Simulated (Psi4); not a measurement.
**UB3LYP/6-31G(d) (spherical functions, sweep point 5) run of AlBrCl (SMILES [Cl][Al][Br])**

What is the vertical ionisation energy of AlBrCl at UB3LYP/6-31G* (spherical functions, sweep point 5)? 

The calculation is run with Psi4 1.11.

4 further runs of the same task are left out: 4 set aside as unsound or not needed.

### Step 1. The structure to begin with

The species is AlBrCl (3 atoms), meant as a doublet with charge 0. As SMILES, `[Cl][Al][Br]`. The coordinates come from a PBE0-D4/def2-TZVP relaxation.

Bond lengths: Cl1–Al2 2.102 Å, Al2–Br3 2.266 Å. Angles: Cl1–Al2–Br3 118.9°.

### Step 2. The energy at UB3LYP/6-31G(d) (spherical functions, sweep point 5)

calc.inp

```
memory 1600 MB

molecule geom {
  0 2
  Cl     0.83129052     3.32799668     0.80105490
  Al    -1.22473150     0.24812104    -0.63816051
  Br     0.37246502    -3.69857197    -0.18783878
  units au
  symmetry c1
}

set basis 6-31G*
set reference uks
set puream true
set scf_type pk
set dft_radial_points 75
set dft_spherical_points 302
set maxiter 150

e, wfn = energy('b3lyp', return_wfn=True)
```

On the command line:

```console
$ psi4 -n 1 calc.inp calc.out
```

calc.out:

```text
[...]
  Running in c1 symmetry.
[...]
  Nuclear repulsion =  245.578057802383796
[...]
  Multiplicity = 2
[...]
  Nalpha       = 33
  Nbeta        = 32
[...]
    Number of basis functions: 68
[...]
   @UKS iter   1: -3276.24160305234363   -1.30318e+00   2.18987e-02 ADIIS/DIIS
[...]
   @UKS iter   9: -3276.59847098189084   -4.36721e-08   5.48518e-07 DIIS
[...]
   @S^2 Observed:                7.517124703E-01
[...]
    Orbital Energies [Eh]
    ---------------------
    Alpha Occupied:
       1A   -482.820106     2A   -101.525316     3A    -62.516229
       4A    -56.334376     5A    -56.332626     6A    -56.332386
       7A    -56.118530     8A     -9.459515     9A     -8.713255
      10A     -7.219496    11A     -7.214688    12A     -7.214162
      13A     -6.539160    14A     -6.532939    15A     -6.532086
      16A     -4.209335    17A     -2.763225    18A     -2.761261
      19A     -2.759773    20A     -2.633897    21A     -2.632310
      22A     -2.631589    23A     -2.626789    24A     -2.626768
      25A     -0.826361    26A     -0.781878    27A     -0.444765
      28A     -0.381442    29A     -0.348437    30A     -0.347981
      31A     -0.318073    32A     -0.313064    33A     -0.236059
[...]
  @UKS Final Energy: -3276.59847098189084
   => Energetics <=
    Nuclear Repulsion Energy =            245.5780578023837961
    One-Electron Energy =               -5044.1432490782026434
    Two-Electron Energy =                1633.2399909748107802
    DFT Exchange-Correlation Energy =    -111.2732706808834138
    Empirical Dispersion Energy =           0.0000000000000000
    VV10 Nonlocal Energy =                  0.0000000000000000
    Total Energy =                      -3276.5984709818908414
[...]
 Multipole Moments:
 ------------------------------------------------------------------------------------
     Multipole            Electronic (a.u.)      Nuclear  (a.u.)        Total (a.u.)
 ------------------------------------------------------------------------------------
 L = 1.  Multiply by 2.5417464519 to convert [e a0] to [Debye]
 Dipole X            :         -0.4973990           -0.1342172           -0.6316162
 Dipole Y            :         -8.2225427            8.2814598            0.0589171
 Dipole Z            :          0.0000000           -0.0000000            0.0000000
 Magnitude           :                                                    0.6343581
[...]
```

It took 9.9 s on 1 thread of AMD EPYC 7R43 (Zen 3), shared host; peak memory 0.34 GiB.

### Step 3. The singlet cation

input.in

```
memory 1600 mb

molecule molecule1 {
  1 1
  Cl     0.83129052     3.32799668     0.80105490
  Al    -1.22473150     0.24812104    -0.63816051
  Br     0.37246502    -3.69857197    -0.18783878
  units bohr
  symmetry c1
}

set {
  basis 6-31G*
  puream true
  scf_type pk
  dft_radial_points 75
  dft_spherical_points 302
}

e = energy("b3lyp")
print_variables()
```

On the command line:

```console
$ psi4 -i input.in -o input.out -n 1
```

input.out:

```text
[...]
  Running in c1 symmetry.
[...]
  Nuclear repulsion =  245.578057802383796
[...]
  Multiplicity = 1
[...]
  Nalpha       = 32
  Nbeta        = 32
[...]
    Number of basis functions: 68
[...]
   @RKS iter   1: -3275.90953129217496   -9.71105e-01   2.17550e-02 DIIS/ADIIS
[...]
   @RKS iter  10: -3276.27623129374842   -2.22444e-08   7.17657e-07 DIIS
[...]
    Orbital Energies [Eh]
    ---------------------
    Doubly Occupied:
       1A   -483.049750     2A   -101.753983     3A    -62.744777
       4A    -56.563874     5A    -56.560714     6A    -56.560558
       7A    -56.410419     8A     -9.685655     9A     -8.940874
      10A     -7.447045    11A     -7.439919    12A     -7.439611
      13A     -6.769714    14A     -6.758614    15A     -6.758181
      16A     -4.493732    17A     -3.048145    18A     -3.047495
      19A     -3.042992    20A     -2.863742    21A     -2.860782
      22A     -2.860447    23A     -2.851656    24A     -2.851610
      25A     -1.040665    26A     -0.997308    27A     -0.660471
      28A     -0.593625    29A     -0.556224    30A     -0.555442
      31A     -0.524834    32A     -0.519958
[...]
  @RKS Final Energy: -3276.27623129374842
   => Energetics <=
    Nuclear Repulsion Energy =            245.5780578023837961
    One-Electron Energy =               -5028.9519657133787405
    Two-Electron Energy =                1618.1195430759803457
    DFT Exchange-Correlation Energy =    -111.0218664587343369
    Empirical Dispersion Energy =           0.0000000000000000
    VV10 Nonlocal Energy =                  0.0000000000000000
    Total Energy =                      -3276.2762312937484239
[...]
 Multipole Moments:
 ------------------------------------------------------------------------------------
     Multipole            Electronic (a.u.)      Nuclear  (a.u.)        Total (a.u.)
 ------------------------------------------------------------------------------------
 L = 1.  Multiply by 2.5417464519 to convert [e a0] to [Debye]
 Dipole X            :         -1.6966374           -0.1342172           -1.8308547
 Dipole Y            :         -7.1531216            8.2814598            1.1283382
 Dipole Z            :         -0.0000000           -0.0000000           -0.0000000
 Magnitude           :                                                    2.1506222
[...]
```

Wall time 9.3 s (1 thread of AMD EPYC 7R43 (Zen 3), shared host); peak memory 0.34 GiB.

### Step 4. Outcome

At UB3LYP/6-31G* (spherical functions, sweep point 5):

```
                                          quantity           value
                      doublet AlBrCl: total energy  -3276.59847 Eh
                     doublet AlBrCl: dipole moment          1.61 D
doublet AlBrCl: HOMO energy (highest over α and β)        -6.42 eV
 doublet AlBrCl: LUMO energy (lowest over α and β)        -3.77 eV
                              doublet AlBrCl: ⟨S²⟩           0.752
                      singlet cation: total energy  -3276.27623 Eh
                       singlet cation: HOMO energy       -14.15 eV
                       singlet cation: LUMO energy       -10.98 eV
                     singlet cation: HOMO–LUMO gap         3.17 eV
vertical ionisation energy (to the singlet cation)        8.769 eV
```

**Reading.** The vertical ionisation energy comes to 8.77 eV (202 kcal/mol). Only the singlet of the ionised species was computed; a triplet could lie lower.
